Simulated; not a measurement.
# BW3: what a guessed cell relaxes into, part 2 of 3

Where does this trial cell of BW3 go when cell and atoms are let free?

DFT PBE, scalar-relativistic, plane waves, PAW. The steps go on from the part before.

## 4. Relaxation on the finer mesh

The end of the coarse run is made exact in the group found at a tolerance of 0.06 Å and reduced to its primitive cell.

File input.yaml:

```yaml
crystal:
  lattice:
    - [3.9879270037, 0.0, 0.0]
    - [0.0, 3.9879270037, 0.0]
    - [0.0, 0.0, 3.5177861625]
  atoms:
    - { symbol: B, position: [0.5, 0.5, 0.5] }
    - { symbol: W, position: [0.0, 0.0, 0.5] }
    - { symbol: W, position: [0.0, 0.5, 0.0] }
    - { symbol: W, position: [0.5, 0.0, 0.0] }
basis:
  ecutwfc: 420
kpoints:
  mp_grid: { grid: [12, 12, 14] }
hamiltonian:
  xc: pbe
scf:
  occupations: { method: gaussian, width: 0.1 }
output:
  forces: true
  stress: true
  eigenvalues: true
relax:
  adjacent_minimum: "off"
  f_tol: 0.01
  max_steps: 80
  cell: { stress_tol: 0.05 }
```

Run with:

```console
dft run input.yaml --threads 1 --pin off --max-ram 2560MiB --backend cpu --events-out ev --progress --plain --runs-dir out
```

What it wrote:

```text
Warning: RAYON_NUM_THREADS=1 ignored (pool sized by the plan → 1); use --threads N
Engine: dft, aarch64-unknown-linux-gnu
Pseudopotentials: kind: paw
Pseudopotential: B, paw, valence charge 3, recommended cutoff 420 eV (normal), B.paw
Pseudopotential: W, paw, valence charge 14, recommended cutoff 420 eV (normal), W.paw
Functional definition: PBE
  parameter kappa = 0.804
  parameter beta = 0.06672455060314922
  exchange = pbe_x(kappa = kappa, mu = beta*pi^2/3)
  correlation = pbe_c(beta = beta)
Crystal: 4 atoms, lattice volume = 55.945 Å³
Basis set: ecut = 420 eV, 1067 PW (Γ), exchange–correlation on 54×54×48 points (8 copies of the dense FFT grid, shifted against one another)
Bands: 27, of which v1, the nominal top of the filled ones, is band 23 counted from 1 (22 counted from 0)
Symmetry: 16 space group operations
Space group: P4/mmm (ITA 123), of the structure as read, at distance tolerance 3.8e-5 Å
k-points: 224 of 2016
Non-local potential: B, projectors of the file, l = 0: 2, l = 1: 2, l = 2: 1
Non-local potential: W, projectors of the file, l = 0: 3, l = 1: 2, l = 2: 2, l = 3: 1
PAW form: soft (Blöchl's): semilocal exchange-correlation on the pseudo side does not see the compensation charge
PAW one-centre angular grid: B, 110 points (default); XC on 64 Gauss nodes
PAW one-centre angular grid: W, 590 points (default); XC on 64 Gauss nodes
Initial density: superposition of atomic densities (neutral atoms: chi_scale 0, normalization atom), corrected by the library's trained network
Initial wavefunctions: pseudopotential atomic-orbital guess
Functional: x = pbe(κ = 0.804, μ = 0.2195149727645171), c = pbe(β = 0.06672455060314922)
SCF iter   1: F=—  HF=-31307.994892 eV  |F-HF|=—  |Δ(HF+E_count)|=         —  Δρ=6.35e-3  dr2=1.70e-2  ethr=1.77e-3  ⟨swp⟩=4.8  Hψ=24997  notcnv=0
preconditioner: auto → Kerker (q_TF=auto, 2.631 Å⁻¹)  [metal: Δε(μ)=0.004 eV  Ē_g=5.466 eV  σ=0.100 eV  W_gap=0.02  n_scr=18 (ndim 8)  ℏωp=22.8 eV  f_vac=0.000  D(μ)=2.26/eV (n_scr^D=18)]
SCF iter   2: F=—  HF=-31307.992200 eV  |F-HF|=—  |Δ(HF+E_count)|=   2.69e-3  Δρ=3.58e-3  dr2=5.20e-3  ethr=3.77e-5  ⟨swp⟩=1.0  Hψ=7843  notcnv=0
SCF iter   3: F=—  HF=-31307.991209 eV  |F-HF|=—  |Δ(HF+E_count)|=   9.91e-4  Δρ=4.95e-4  dr2=1.53e-4  ethr=1.16e-5  ⟨swp⟩=2.0  Hψ=8272  notcnv=0
SCF iter   4: F=—  HF=-31307.991177 eV  |F-HF|=—  |Δ(HF+E_count)|=   3.17e-5  Δρ=8.25e-5  dr2=3.91e-6  ethr=3.40e-7  ⟨swp⟩=2.0  Hψ=7982  notcnv=0
SCF iter   5: F=—  HF=-31307.991120 eV  |F-HF|=—  |Δ(HF+E_count)|=   5.71e-5  Δρ=1.62e-5  dr2=1.08e-7  ethr=8.69e-9  ⟨swp⟩=2.0  Hψ=8268  notcnv=0
SCF iter   6: F=-31307.991120 eV  HF=-31307.991120 eV  |F-HF|=2.11e-10  |Δ(HF+E_count)|=   4.95e-9  Δρ=3.24e-6  dr2=3.91e-9  ethr=2.22e-10  ⟨swp⟩=5.8  Hψ=22715  notcnv=0
the search or the solves at the SCF's close seem to have found levels that the self-consistency loop had missed (the run counts 1). By its estimate they hold under 1e-12 electrons; where the run keeps them, the occupations were computed again with them
SCF 1 converged in 6 iterations: F = -31307.991120 eV  dr2 = 3.91e-9
relax step   1: F+E_penalty+E_count = -31307.99112045 eV  Δ(F+E_penalty+E_count) = +0.000e0 eV  max|allowed force component| = 1.440e-29 eV/Å  Δτ_max = 0.0000 Å  P = +0.797 GPa  Ω = 55.945 Å³  (6 SCF iters, dr2 threshold 1.00e-7 eV, accepted)
Crystal: 4 atoms, lattice volume = 56.449 Å³
Basis set: ecut = 420 eV, 1075 PW (Γ), exchange–correlation on 54×54×48 points (8 copies of the dense FFT grid, shifted against one another)
Initial density: handed on by an earlier stage of this run
Initial wavefunctions: those handed on with the density
iter 1 solved again at ethr=8.88e-7 eV; its pass at ethr=3.10e-3 eV (dr2=4.00e-4 eV) is discarded
SCF iter   1: F=—  HF=-31307.992589 eV  |F-HF|=—  |Δ(HF+E_count)|=         —  Δρ=1.24e-3  dr2=3.99e-4  ethr=8.88e-7  ⟨swp⟩=2.2  Hψ=37001  notcnv=0
preconditioner: auto → Kerker (q_TF=auto, 2.627 Å⁻¹)  [metal: Δε(μ)=0.007 eV  Ē_g=5.413 eV  σ=0.100 eV  W_gap=0.04  n_scr=18 (ndim 8)  ℏωp=22.6 eV  f_vac=0.000  D(μ)=2.31/eV (n_scr^D=18)]
SCF iter   2: F=—  HF=-31307.992542 eV  |F-HF|=—  |Δ(HF+E_count)|=   4.77e-5  Δρ=7.39e-4  dr2=1.46e-4  ethr=8.87e-7  ⟨swp⟩=1.0  Hψ=6048  notcnv=0
SCF iter   3: F=—  HF=-31307.992547 eV  |F-HF|=—  |Δ(HF+E_count)|=   5.67e-6  Δρ=6.67e-5  dr2=2.10e-6  ethr=3.24e-7  ⟨swp⟩=2.3  Hψ=8360  notcnv=0
iter 4 did not close the SCF: its close was put off for the readings that it lacked (scf_convergence_deferred on its scf_iter line)
SCF iter   4: F=-31307.992547 eV  HF=-31307.992547 eV  |F-HF|=1.64e-8  |Δ(HF+E_count)|=   2.58e-8  Δρ=1.23e-5  dr2=6.48e-8  ethr=4.66e-9  ⟨swp⟩=2.6  Hψ=10560  notcnv=0
iter 5 did not close the SCF: its close was put off for the readings that it lacked (scf_convergence_deferred on its scf_iter line)
SCF iter   5: F=-31307.992547 eV  HF=-31307.992547 eV  |F-HF|=8.95e-10  |Δ(HF+E_count)|=   3.79e-9  Δρ=2.44e-6  dr2=3.37e-9  ethr=1.44e-10  ⟨swp⟩=2.2  Hψ=7724  notcnv=0
SCF iter   6: F=-31307.992547 eV  HF=-31307.992547 eV  |F-HF|=1.82e-11  |Δ(HF+E_count)|=  3.27e-10  Δρ=4.38e-7  dr2=7.57e-11  ethr=7.48e-12  ⟨swp⟩=1.1  Hψ=14903  notcnv=0
SCF 2 converged in 6 iterations: F = -31307.992547 eV  dr2 = 7.57e-11
relax step   2: F+E_penalty+E_count = -31307.99254724 eV  Δ(F+E_penalty+E_count) = -1.427e-3 eV  max|allowed force component| = 4.970e-29 eV/Å  Δτ_max = 0.0000 Å  P = -1.630 GPa  Ω = 56.449 Å³  energy of the carried Pulay correction = -3.213e-4 eV  (6 SCF iters, dr2 threshold 4.00e-7 eV, accepted)
Crystal: 4 atoms, lattice volume = 56.344 Å³
iter 1 solved again at ethr=3.24e-7 eV; its pass at ethr=3.10e-3 eV (dr2=1.46e-4 eV) is discarded
SCF iter   1: F=—  HF=-31307.995862 eV  |F-HF|=—  |Δ(HF+E_count)|=         —  Δρ=7.91e-4  dr2=1.31e-4  ethr=3.24e-7  ⟨swp⟩=2.5  Hψ=36649  notcnv=0
preconditioner: auto → Kerker (q_TF=auto, 2.628 Å⁻¹)  [metal: Δε(μ)=0.001 eV  Ē_g=5.426 eV  σ=0.100 eV  W_gap=0.00  n_scr=18 (ndim 8)  ℏωp=22.7 eV  f_vac=0.000  D(μ)=2.33/eV (n_scr^D=18)]
SCF iter   2: F=—  HF=-31307.995816 eV  |F-HF|=—  |Δ(HF+E_count)|=   4.52e-5  Δρ=4.69e-4  dr2=4.82e-5  ethr=2.91e-7  ⟨swp⟩=1.0  Hψ=6048  notcnv=0
iter 3 did not close the SCF: its close was put off for the readings that it lacked (scf_convergence_deferred on its scf_iter line)
SCF iter   3: F=-31307.995823 eV  HF=-31307.995823 eV  |F-HF|=3.29e-8  |Δ(HF+E_count)|=   6.84e-6  Δρ=3.44e-5  dr2=3.94e-7  ethr=1.07e-7  ⟨swp⟩=1.6  Hψ=7124  notcnv=0
iter 4 did not close the SCF: its close was put off for the readings that it lacked (scf_convergence_deferred on its scf_iter line)
SCF iter   4: F=-31307.995823 eV  HF=-31307.995823 eV  |F-HF|=5.46e-10  |Δ(HF+E_count)|=   6.56e-8  Δρ=5.92e-6  dr2=9.92e-9  ethr=8.77e-10  ⟨swp⟩=2.4  Hψ=9532  notcnv=0
iter 5 did not close the SCF: its close was put off for the readings that it lacked (scf_convergence_deferred on its scf_iter line)
SCF iter   5: F=-31307.995823 eV  HF=-31307.995823 eV  |F-HF|=9.09e-11  |Δ(HF+E_count)|=  7.35e-10  Δρ=9.50e-7  dr2=4.13e-10  ethr=2.20e-11  ⟨swp⟩=2.4  Hψ=8424  notcnv=0
SCF iter   6: F=-31307.995823 eV  HF=-31307.995823 eV  |F-HF|=1.46e-11  |Δ(HF+E_count)|=  4.73e-11  Δρ=1.71e-7  dr2=1.23e-11  ethr=1.00e-12  ⟨swp⟩=1.0  Hψ=13986  notcnv=0
SCF 3 converged in 6 iterations: F = -31307.995823 eV  dr2 = 1.23e-11
relax step   3: F+E_penalty+E_count = -31307.99582338 eV  Δ(F+E_penalty+E_count) = -3.276e-3 eV  max|allowed force component| = 3.008e-29 eV/Å  Δτ_max = 0.0000 Å  P = -1.083 GPa  Ω = 56.344 Å³  energy of the carried Pulay correction = -2.478e-4 eV  (6 SCF iters, dr2 threshold 4.00e-7 eV, accepted)
Crystal: 4 atoms, lattice volume = 55.960 Å³
Basis set: ecut = 420 eV, 1099 PW (Γ), exchange–correlation on 54×54×48 points (8 copies of the dense FFT grid, shifted against one another)
iter 1 solved again at ethr=2.48e-5 eV; its pass at ethr=3.10e-3 eV (dr2=1.12e-2 eV) is discarded
SCF iter   1: F=—  HF=-31308.000209 eV  |F-HF|=—  |Δ(HF+E_count)|=         —  Δρ=6.97e-3  dr2=1.12e-2  ethr=2.48e-5  ⟨swp⟩=1.4  Hψ=38146  notcnv=0  defer=1
preconditioner: auto → Kerker (q_TF=auto, 2.631 Å⁻¹)  [metal: Δε(μ)=0.004 eV  Ē_g=5.490 eV  σ=0.100 eV  W_gap=0.03  n_scr=18 (ndim 8)  ℏωp=22.7 eV  f_vac=0.000  D(μ)=2.81/eV (n_scr^D=26)]
SCF iter   2: F=—  HF=-31308.000618 eV  |F-HF|=—  |Δ(HF+E_count)|=   4.09e-4  Δρ=4.11e-3  dr2=4.03e-3  ethr=2.48e-5  ⟨swp⟩=1.0  Hψ=6048  notcnv=0
SCF iter   3: F=—  HF=-31308.000930 eV  |F-HF|=—  |Δ(HF+E_count)|=   3.12e-4  Δρ=3.15e-4  dr2=3.43e-5  ethr=8.96e-6  ⟨swp⟩=2.0  Hψ=7781  notcnv=0
SCF iter   4: F=—  HF=-31308.000933 eV  |F-HF|=—  |Δ(HF+E_count)|=   2.97e-6  Δρ=5.60e-5  dr2=8.49e-7  ethr=7.62e-8  ⟨swp⟩=2.3  Hψ=9684  notcnv=0
iter 5 did not close the SCF: its close was put off for the readings that it lacked (scf_convergence_deferred on its scf_iter line)
SCF iter   5: F=-31308.000933 eV  HF=-31308.000933 eV  |F-HF|=3.04e-9  |Δ(HF+E_count)|=   4.87e-8  Δρ=7.98e-6  dr2=2.50e-8  ethr=1.89e-9  ⟨swp⟩=1.6  Hψ=7229  notcnv=0
SCF iter   6: F=-31308.000933 eV  HF=-31308.000933 eV  |F-HF|=5.46e-11  |Δ(HF+E_count)|=   1.27e-9  Δρ=1.44e-6  dr2=7.78e-10  ethr=5.56e-11  ⟨swp⟩=1.9  Hψ=16739  notcnv=0
the search or the solves at the SCF's close seem to have found levels that the self-consistency loop had missed (the run counts 1). By its estimate they hold under 1e-12 electrons; where the run keeps them, the occupations were computed again with them
SCF 4 converged in 6 iterations: F = -31308.000933 eV  dr2 = 7.78e-10
relax step   4: F+E_penalty+E_count = -31308.00093299 eV  Δ(F+E_penalty+E_count) = -5.110e-3 eV  max|allowed force component| = 5.680e-29 eV/Å  Δτ_max = 0.0000 Å  P = +1.159 GPa  Ω = 55.960 Å³  energy of the carried Pulay correction = +4.418e-5 eV  (6 SCF iters, dr2 threshold 4.00e-7 eV, accepted)
Crystal: 4 atoms, lattice volume = 56.171 Å³
Basis set: ecut = 420 eV, 1091 PW (Γ), exchange–correlation on 54×54×48 points (8 copies of the dense FFT grid, shifted against one another)
iter 1 solved again at ethr=2.78e-6 eV; its pass at ethr=3.10e-3 eV (dr2=1.25e-3 eV) is discarded
SCF iter   1: F=—  HF=-31308.004223 eV  |F-HF|=—  |Δ(HF+E_count)|=         —  Δρ=2.03e-3  dr2=1.16e-3  ethr=2.78e-6  ⟨swp⟩=2.0  Hψ=37021  notcnv=0
preconditioner: auto → Kerker (q_TF=auto, 2.629 Å⁻¹)  [metal: Δε(μ)=0.014 eV  Ē_g=5.463 eV  σ=0.100 eV  W_gap=0.08  n_scr=18 (ndim 8)  ℏωp=22.7 eV  f_vac=0.000  D(μ)=2.80/eV (n_scr^D=26)]
SCF iter   2: F=—  HF=-31308.004203 eV  |F-HF|=—  |Δ(HF+E_count)|=   1.91e-5  Δρ=1.18e-3  dr2=3.91e-4  ethr=2.57e-6  ⟨swp⟩=1.0  Hψ=6048  notcnv=0
SCF iter   3: F=—  HF=-31308.004193 eV  |F-HF|=—  |Δ(HF+E_count)|=   1.02e-5  Δρ=1.08e-4  dr2=4.55e-6  ethr=8.68e-7  ⟨swp⟩=2.3  Hψ=7767  notcnv=0
iter 4 did not close the SCF: its close was put off for the readings that it lacked (scf_convergence_deferred on its scf_iter line)
SCF iter   4: F=-31308.004194 eV  HF=-31308.004194 eV  |F-HF|=1.24e-9  |Δ(HF+E_count)|=   5.09e-7  Δρ=1.56e-5  dr2=6.12e-8  ethr=1.01e-8  ⟨swp⟩=2.3  Hψ=9207  notcnv=0
iter 5 did not close the SCF: its close was put off for the readings that it lacked (scf_convergence_deferred on its scf_iter line)
SCF iter   5: F=-31308.004194 eV  HF=-31308.004194 eV  |F-HF|=1.35e-10  |Δ(HF+E_count)|=   8.90e-9  Δρ=2.18e-6  dr2=1.72e-9  ethr=1.36e-10  ⟨swp⟩=1.9  Hψ=8600  notcnv=0
SCF iter   6: F=-31308.004194 eV  HF=-31308.004194 eV  |F-HF|=7.28e-12  |Δ(HF+E_count)|=  4.00e-11  Δρ=3.66e-7  dr2=5.09e-11  ethr=3.82e-12  ⟨swp⟩=1.1  Hψ=13902  notcnv=0
SCF 5 converged in 6 iterations: F = -31308.004194 eV  dr2 = 5.09e-11
relax step   5: F+E_penalty+E_count = -31308.00419375 eV  Δ(F+E_penalty+E_count) = -3.261e-3 eV  max|allowed force component| = 2.169e-30 eV/Å  Δτ_max = 0.0000 Å  P = +0.015 GPa  Ω = 56.171 Å³  energy of the carried Pulay correction = -1.052e-4 eV  (6 SCF iters, dr2 threshold 4.00e-7 eV, accepted)
Crystal: 4 atoms, lattice volume = 56.173 Å³
iter 1 solved again at ethr=4.94e-8 eV; its pass at ethr=3.10e-3 eV (dr2=2.22e-5 eV) is discarded
SCF iter   1: F=—  HF=-31308.004239 eV  |F-HF|=—  |Δ(HF+E_count)|=         —  Δρ=2.25e-4  dr2=1.45e-5  ethr=4.94e-8  ⟨swp⟩=3.0  Hψ=33606  notcnv=0
preconditioner: auto → Kerker (q_TF=auto, 2.629 Å⁻¹)  [metal: Δε(μ)=0.015 eV  Ē_g=5.462 eV  σ=0.100 eV  W_gap=0.08  n_scr=18 (ndim 8)  ℏωp=22.7 eV  f_vac=0.000  D(μ)=2.79/eV (n_scr^D=26)]
SCF iter   2: F=—  HF=-31308.004223 eV  |F-HF|=—  |Δ(HF+E_count)|=   1.64e-5  Δρ=1.31e-4  dr2=4.64e-6  ethr=3.22e-8  ⟨swp⟩=1.0  Hψ=6052  notcnv=0
SCF iter   3: F=—  HF=-31308.004223 eV  |F-HF|=—  |Δ(HF+E_count)|=   9.49e-8  Δρ=1.33e-5  dr2=6.71e-8  ethr=1.03e-8  ⟨swp⟩=2.1  Hψ=7698  notcnv=0
iter 4 did not close the SCF: its close was put off for the readings that it lacked (scf_convergence_deferred on its scf_iter line)
SCF iter   4: F=-31308.004223 eV  HF=-31308.004223 eV  |F-HF|=2.58e-10  |Δ(HF+E_count)|=   2.19e-9  Δρ=2.53e-6  dr2=1.77e-9  ethr=1.49e-10  ⟨swp⟩=2.3  Hψ=8541  notcnv=0
iter 5 did not close the SCF: its close was put off for the readings that it lacked (scf_convergence_deferred on its scf_iter line)
SCF iter   5: F=-31308.004223 eV  HF=-31308.004223 eV  |F-HF|=2.55e-11  |Δ(HF+E_count)|=  2.18e-11  Δρ=3.56e-7  dr2=5.12e-11  ethr=3.94e-12  ⟨swp⟩=2.4  Hψ=9062  notcnv=0
SCF iter   6: F=-31308.004223 eV  HF=-31308.004223 eV  |F-HF|=1.09e-11  |Δ(HF+E_count)|=  1.46e-11  Δρ=6.49e-8  dr2=1.54e-12  ethr=1.00e-12  ⟨swp⟩=1.2  Hψ=13106  notcnv=0
SCF 6 converged in 6 iterations: F = -31308.004223 eV  dr2 = 1.54e-12
relax step   6: F+E_penalty+E_count = -31308.00422307 eV  Δ(F+E_penalty+E_count) = -2.932e-5 eV  max|allowed force component| = 2.373e-30 eV/Å  Δτ_max = 0.0000 Å  P = -0.000 GPa  Ω = 56.173 Å³  energy of the carried Pulay correction = -1.072e-4 eV  (6 SCF iters, dr2 threshold 1.71e-8 eV, accepted)
Basis set: ecut = 420 eV, 1091 PW (Γ), exchange–correlation on 60×60×48 points (8 copies of the dense FFT grid, shifted against one another)
Initial wavefunctions: pseudopotential atomic-orbital guess (no wavefunctions were taken with the density)
iter 1 solved again at ethr=1.22e-8 eV; its pass at ethr=3.10e-3 eV (dr2=5.49e-6 eV) is discarded
SCF iter   1: F=—  HF=-31308.004611 eV  |F-HF|=—  |Δ(HF+E_count)|=         —  Δρ=2.33e-4  dr2=1.54e-6  ethr=1.22e-8  ⟨swp⟩=3.6  Hψ=44439  notcnv=0
preconditioner: auto → Kerker (q_TF=auto, 2.629 Å⁻¹)  [metal: Δε(μ)=0.016 eV  Ē_g=5.462 eV  σ=0.100 eV  W_gap=0.09  n_scr=18 (ndim 8)  ℏωp=22.7 eV  f_vac=0.000  D(μ)=2.79/eV (n_scr^D=26)]
SCF iter   2: F=—  HF=-31308.004634 eV  |F-HF|=—  |Δ(HF+E_count)|=   2.21e-5  Δρ=1.20e-4  dr2=4.18e-7  ethr=3.42e-9  ⟨swp⟩=1.0  Hψ=6048  notcnv=0
SCF iter   3: F=—  HF=-31308.004643 eV  |F-HF|=—  |Δ(HF+E_count)|=   9.34e-6  Δρ=3.23e-6  dr2=1.68e-9  ethr=9.29e-10  ⟨swp⟩=2.2  Hψ=9000  notcnv=0
SCF iter   4: F=—  HF=-31308.004643 eV  |F-HF|=—  |Δ(HF+E_count)|=   1.06e-9  Δρ=4.05e-7  dr2=4.07e-11  ethr=3.73e-12  ⟨swp⟩=2.0  Hψ=10887  notcnv=0
iter 5 did not close the SCF: its close was put off for the readings that it lacked (scf_convergence_deferred on its scf_iter line)
SCF iter   5: F=-31308.004643 eV  HF=-31308.004643 eV  |F-HF|=7.28e-12  |Δ(HF+E_count)|=  2.91e-11  Δρ=6.55e-8  dr2=1.41e-12  ethr=1.00e-12  ⟨swp⟩=1.0  Hψ=6048  notcnv=0
iter 6 did not close the SCF: its close was put off for the readings that it lacked (scf_convergence_deferred on its scf_iter line)
SCF iter   6: F=-31308.004643 eV  HF=-31308.004643 eV  |F-HF|=3.64e-12  |Δ(HF+E_count)|=  1.09e-11  Δρ=1.21e-8  dr2=8.03e-14  ethr=1.00e-12  ⟨swp⟩=1.0  Hψ=6048  notcnv=0
iter 7 did not close the SCF: its close was put off for the readings that it lacked (scf_convergence_deferred on its scf_iter line)
SCF iter   7: F=-31308.004643 eV  HF=-31308.004643 eV  |F-HF|=0.00e0  |Δ(HF+E_count)|=  7.28e-12  Δρ=2.63e-9  dr2=5.00e-15  ethr=1.00e-12  ⟨swp⟩=1.0  Hψ=6048  notcnv=0
iter 8 did not close the SCF: its close was put off for the readings that it lacked (scf_convergence_deferred on its scf_iter line)
SCF iter   8: F=-31308.004643 eV  HF=-31308.004643 eV  |F-HF|=3.64e-12  |Δ(HF+E_count)|=    0.00e0  Δρ=6.88e-10  dr2=3.06e-16  ethr=1.00e-12  ⟨swp⟩=1.0  Hψ=6048  notcnv=0
SCF iter   9: F=-31308.004643 eV  HF=-31308.004643 eV  |F-HF|=3.64e-12  |Δ(HF+E_count)|=  3.64e-12  Δρ=1.53e-10  dr2=1.76e-17  ethr=1.00e-12  ⟨swp⟩=1.1  Hψ=13007  notcnv=0
SCF 7 converged in 9 iterations: F = -31308.004643 eV  dr2 = 1.76e-17
relax step   7: F+E_penalty+E_count = -31308.00464291 eV  Δ(F+E_penalty+E_count) = -4.198e-4 eV  max|allowed force component| = 4.733e-30 eV/Å  Δτ_max = 0.0000 Å  P = -0.001 GPa  Ω = 56.173 Å³  stress off target by 1.39e-2 GPa  SCF on the basis re-selected at this cell (its energy is not comparable with the rows above)  (9 SCF iters)
basis re-selected at this cell: Δ(F+E_penalty+E_count) = -4.198e-4 eV, ΔP = -0.001 GPa vs the last step (what re-selecting the basis moved, of the pressure what is left beyond the Pulay correction that the steps carried, after the strain that the cell walked since its last selection, with what the two solves' SCF thresholds leave and, on support functions, any second-order correction that the steps lacked; it is no measure of the basis error at this ecutwfc). The dense FFT grid was sized anew with the basis: this SCF ran on 30×30×24 points, the steps before it on 27×27×24, so part of this shift can come from that change (see relax.cell in the input reference). This SCF's stress stands 1.39e-2 GPa from its target on what of the cell is left free (relax.cell.stress_tol is 5.00e-2 GPa) and its largest allowed force component is 4.73e-30 eV/Å (relax.f_tol is 1.00e-2 eV/Å): within both
SCF converged after 9 iterations
Free energy (F): -31308.004643 eV
Harris-Foulkes:  -31308.004643 eV  (|F-HF|=3.64e-12)
Internal energy: -31307.990682 eV  (E = F + TS)
E sigma→0 (E₀):  -31307.997662 eV
Entropy (-TS):   -0.013961 eV (-3.490 meV/atom)
Fermi energy:    20.658150 eV
--- Per-component energies (eV) ---
  E_band       = -290.716399
  E_kinetic    = 1396.946347
  E_local      = -2192.357416  (includes V_loc(G=0)·N_el)
  E_nonlocal   = 14.465209
  E_hartree    = 810.821098
  E_xc         = -831.665873
  E_vxc        = -752.965090  (∫ρ·V_xc dr)
  E_paw        = -25766.685937  (= ΣΔE_a)
  E_vpaw       = -378.447482  (= ΣTr[D̂ρ^β])
  E_aug_tail   = -0.000163  (compensation charges beyond the density's cutoff)
  E_ewald      = -4739.513947
  E_smearing   = -0.013961  (= −TS)
  E_closure    = -0.000000  (closes the sum)
  Σ components = -31308.004643   (vs F -31308.004643, Δ=0.00e0)
--- Forces (eV/Å), atoms counted from 1 ---
  atom   1  B      0.00000000     0.00000000     0.00000000
  atom   2  W      0.00000000     0.00000000     0.00000000
  atom   3  W      0.00000000     0.00000000     0.00000000
  atom   4  W      0.00000000     0.00000000     0.00000000
  max |Σ_I F_I| component: 6.31e-30 eV/Å
--- Stress (GPa, compression-positive) ---
        0.004720       0.000000       0.000000
        0.000000       0.004720       0.000000
        0.000000       0.000000      -0.013877
  P = ⅓ Tr σ = -0.0015 GPa (-0.015 kbar)
--- Band table (eV; the first three rows and the last of 224) ---
  k-point 0: bands = ["-53.6184", "-53.4365", "-53.3600", "-18.5225", "-18.5225", "-18.3498", "-17.7360", "-17.6539", "-17.6539", "-17.2091", "-17.0957", "-17.0957", "9.6485", "13.0709", "15.1900", "15.6820", "16.0592", "16.3394", "16.3394", "19.1065", "19.1065", "21.4003", "21.5428", "21.5428", "22.5189", "22.6616", "23.6839"]
  k-point 1: bands = ["-53.6150", "-53.4364", "-53.3630", "-18.5070", "-18.5070", "-18.3426", "-17.7423", "-17.6545", "-17.6545", "-17.2312", "-17.1119", "-17.1119", "9.7389", "13.1696", "15.3045", "15.7302", "16.0693", "16.3468", "16.3468", "18.9581", "18.9581", "21.1405", "21.7569", "21.7569", "22.5309", "22.5551", "23.7826"]
  k-point 2: bands = ["-53.6051", "-53.4358", "-53.3721", "-18.4614", "-18.4614", "-18.3204", "-17.7597", "-17.6572", "-17.6572", "-17.2949", "-17.1588", "-17.1588", "10.0044", "13.4571", "15.6404", "15.8729", "16.0658", "16.3589", "16.3589", "18.6647", "18.6647", "20.6277", "22.1662", "22.1978", "22.1978", "22.6601", "23.8802"]
  k-point 223: bands = ["-53.4778", "-53.4630", "-53.4630", "-18.8403", "-18.5222", "-18.5222", "-18.0236", "-17.4299", "-17.4119", "-17.2150", "-17.2150", "-16.9795", "11.8348", "14.7113", "14.7113", "15.0755", "17.3411", "17.8730", "18.3184", "18.3184", "19.5000", "19.5000", "21.5766", "21.6823", "21.9089", "22.1466", "22.3358"]
--- Relaxed structure (6 steps of the walk, 6 accepted, 1 SCFs on fresh bases) ---
  F+E_penalty+E_count = -31308.00464291 eV   max|allowed force component| = 4.733e-30 eV/Å   (the final SCF, on the basis selected at the relaxed cell)
  cell:  # Å, volume = 56.1726 Å³
    - [4.087567120837802, 3.263270730447819e-34, 0.0]
    - [3.765312381285945e-34, 4.087567120837802, 0.0]
    - [0.0, 0.0, 3.3619770248028313]
  atoms:
    - { symbol: B, position: [0.5, 0.5, 0.5] }
    - { symbol: W, position: [-2.003446902678051e-34, 2.4052681741191288e-36, 0.5] }
    - { symbol: W, position: [1.2450799960146087e-35, 0.5, 0.0] }
    - { symbol: W, position: [0.5, 1.5422013586999117e-35, 0.0] }
```

It took 2.3 min on 1 thread of Arm Neoverse V1, shared host; peak memory 0.52 GiB.

The steps of the relaxation:

| step | energy from step 1 (eV/cell) | largest force component (eV/Å) | pressure (GPa) | volume (Å³) |
| --- | --- | --- | --- | --- |
| 1 | 0.0000 | 0.0000 | 0.80 | 55.95 |
| 2 | -0.0014 | 0.0000 | -1.63 | 56.45 |
| 3 | -0.0047 | 0.0000 | -1.08 | 56.34 |
| 4 | -0.0098 | 0.0000 | 1.16 | 55.96 |
| 5 | -0.0131 | 0.0000 | 0.02 | 56.17 |
| 6 | -0.0131 | 0.0000 | 0.00 | 56.17 |
| 7 | -0.0135 | 0.0000 | 0.00 | 56.17 |

Step 1 is the start. Step 7 repeats the geometry before it on a plane-wave basis chosen anew for that cell, so its energy need not be comparable with the rows above.

|  | before | after | change |
| --- | --- | --- | --- |
| a (Å) | 3.988 | 4.088 | +2.5 % |
| b (Å) | 3.988 | 4.088 | +2.5 % |
| c (Å) | 3.518 | 3.362 | -4.4 % |
| volume (Å³/atom) | 13.99 | 14.04 | +0.4 % |
| shortest distance (Å) | 2.659 | 2.646 | -0.5 % |
| space group (0.01 Å) | P4/mmm | P4/mmm | same |

Forces and stress were held to the start's 16 operations: a distortion of lower symmetry was not tested.

[end of part 2 of 3]
